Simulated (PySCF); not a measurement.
**Solver options tried on NaSn (quartet)**

Aim: find out which solver settings change the answer for NaSn (quartet).

Program: PySCF 2.14.0. Level of theory: method and basis as typed in the scripts. These are calculated values, not measurements.

4 further runs of the same task are left out: 2 for a known fault of the program, 2 that didn't finish.

### 1 The starting structure

NaSn (quartet): 2 atoms, charge 0, spin multiplicity 4.

Bond lengths: Na1–Sn2 2.925 Å.

### 2 The run that the others are compared with

input.py

```python
from pyscf import gto, scf, mp

mol = gto.M(
    atom='Na 0 0 0; Sn 0 0 2.925',
    basis='crenbl',
    ecp={'Na': 'crenbl', 'Sn': 'crenbl'},
    charge=0,
    spin=3,
    verbose=3,
)
mf = scf.UHF(mol)
mf.kernel()
mp.MP2(mf).kernel()
mf.dip_moment()
print('orbital energies (hartree):', [e[max(0, n-3):n+3].round(4) for e, n in zip(mf.mo_energy, mol.nelec)])
```

Launch:

```sh
> OMP_NUM_THREADS=1 python input.py
```

Its log is not repeated here.

Base result: E(SCF) = -115.481305 Eh, E(MP2) − E(SCF) = -0.32919 Eh, ⟨S²⟩ = 3.759, μ = 8.89 D (of the SCF density).

The bond length is a typed value, not an optimised one. The quartet is typed in the script; nothing here shows that it is the ground state.

### 3 Level shift 0.1 hartree

Edit 1 changes level shift: none → 0.1 hartree.

input.py, as its differences from that of step 2:

```diff
@@ -11,2 +11,3 @@
 mf = scf.UHF(mol)
+mf.level_shift = 0.1
 mf.kernel()
```

Launch:

```sh
> OMP_NUM_THREADS=1 python input.py
```

Output:

```text
WARN: HOMO -0.322079830835254 >= LUMO -0.360727254913525

converged SCF energy = -115.481305363491  <S^2> = 3.7585695  2S+1 = 4.0042825
E(UMP2) = -115.81049837543  E_corr = -0.329193011939232
E(SCS-UMP2) = -115.792409966158  E_corr = -0.311104602666955
Dipole moment(X, Y, Z, Debye):  0.00000,  0.00000, -8.89524
orbital energies (hartree): [array([-0.2358, -0.22  , -0.22  , -0.0019,  0.1268,  0.3621]), array([-1.2225, -1.2225, -0.3696, -0.0031,  0.0819,  0.0975])]
```

Wall time 1.6 s (1 thread of Arm Neoverse N1, shared host); peak memory 0.13 GiB.

Outcome: E(SCF) = -115.481305 Eh (no change), E(MP2) − E(SCF) = -0.32919 Eh, ⟨S²⟩ = 3.759, μ = 8.90 D (of the SCF density).

### 4 DIIS space 12

Edit 2 changes DIIS space: default → 12.

input.py, as its differences from that of step 2:

```diff
@@ -11,2 +11,3 @@
 mf = scf.UHF(mol)
+mf.diis_space = 12
 mf.kernel()
```

Launch:

```sh
> OMP_NUM_THREADS=1 python input.py
```

Output:

```text
WARN: HOMO -0.391390538720742 >= LUMO -0.421092780848408

converged SCF energy = -115.481305363327  <S^2> = 3.7585698  2S+1 = 4.0042826
E(UMP2) = -115.810498900699  E_corr = -0.329193537372815
E(SCS-UMP2) = -115.792410571545  E_corr = -0.311105208218266
Dipole moment(X, Y, Z, Debye): -0.00000, -0.00000, -8.89482
orbital energies (hartree): [array([-0.2358, -0.22  , -0.22  , -0.0019,  0.1268,  0.3621]), array([-1.2225, -1.2225, -0.3696, -0.0031,  0.0819,  0.0975])]
```

It took 1.5 s on 1 thread of Arm Neoverse N1, shared host.

This run: E(SCF) = -115.481305 Eh (no change), E(MP2) − E(SCF) = -0.32919 Eh, ⟨S²⟩ = 3.759, μ = 8.89 D (of the SCF density).

### 5 Cycle limit 200

Edit 3 changes cycle limit: 50 → 200.

input.py, as its differences from that of step 2:

```diff
@@ -11,2 +11,3 @@
 mf = scf.UHF(mol)
+mf.max_cycle = 200
 mf.kernel()
```

Launch:

```sh
> OMP_NUM_THREADS=1 python input.py
```

Output:

```text
WARN: HOMO -0.391390538720742 >= LUMO -0.421092780848408

converged SCF energy = -115.481305363277  <S^2> = 3.7585699  2S+1 = 4.0042827
E(UMP2) = -115.810498964722  E_corr = -0.329193601444334
E(SCS-UMP2) = -115.792410646341  E_corr = -0.311105283063498
Dipole moment(X, Y, Z, Debye): -0.00000, -0.00000, -8.89477
orbital energies (hartree): [array([-0.2358, -0.22  , -0.22  , -0.0019,  0.1268,  0.3621]), array([-1.2225, -1.2225, -0.3696, -0.0031,  0.0819,  0.0975])]
```

Run time: 2 s. Hardware: 1 thread of Arm Neoverse N1, shared host.

Outcome: E(SCF) = -115.481305 Eh (no change), E(MP2) − E(SCF) = -0.32919 Eh, ⟨S²⟩ = 3.759, μ = 8.89 D (of the SCF density).

### 6 Initial guess hcore

Edit 4 changes initial guess: minao → hcore.

input.py, as its differences from that of step 2:

```diff
@@ -11,2 +11,3 @@
 mf = scf.UHF(mol)
+mf.init_guess = 'hcore'
 mf.kernel()
```

Launch:

```sh
> OMP_NUM_THREADS=1 python input.py
```

Output:

```text
WARN: HOMO -7.72181024771898 >= LUMO -7.78354590181868

converged SCF energy = -115.481305363496  <S^2> = 3.7585698  2S+1 = 4.0042826
E(UMP2) = -115.81049837754  E_corr = -0.329193014044103
E(SCS-UMP2) = -115.792409968846  E_corr = -0.311104605350294
Dipole moment(X, Y, Z, Debye): -0.00000, -0.00000, -8.89517
orbital energies (hartree): [array([-0.2358, -0.22  , -0.22  , -0.0019,  0.1268,  0.3621]), array([-1.2225, -1.2225, -0.3696, -0.0031,  0.0819,  0.0975])]
```

Run time: 2.2 s. Hardware: 1 thread of Arm Neoverse N1, shared host.

Outcome: E(SCF) = -115.481305 Eh (no change), E(MP2) − E(SCF) = -0.32919 Eh, ⟨S²⟩ = 3.759, μ = 8.90 D (of the SCF density).

### 7 Comparison

| run | E(SCF) (hartree) | from base (eV) | SCF dipole (D) | after the SCF |
| --- | --- | --- | --- | --- |
| base | -115.481305 | 0 | 8.89 | MP2 correlation -8.958 eV |
| level shift 0.1 hartree | -115.481305 | 0.0000 | 8.90 | MP2 correlation -8.958 eV |
| DIIS space 12 | -115.481305 | 0.0000 | 8.89 | MP2 correlation -8.958 eV |
| cycle limit 200 | -115.481305 | 0.0000 | 8.89 | MP2 correlation -8.958 eV |
| initial guess hcore | -115.481305 | 0.0000 | 8.90 | MP2 correlation -8.958 eV |

Wall time on 1 thread of Arm Neoverse N1, shared host, start-up included: base 1.6 s; level shift 0.1 hartree 1.6 s; DIIS space 12 1.5 s; cycle limit 200 2 s; initial guess hcore 2.2 s.

**Reading.** The SCF energy stays the same, to the digits that matter, with level shift 0.1 hartree or DIIS space 12 or cycle limit 200 or initial guess hcore.
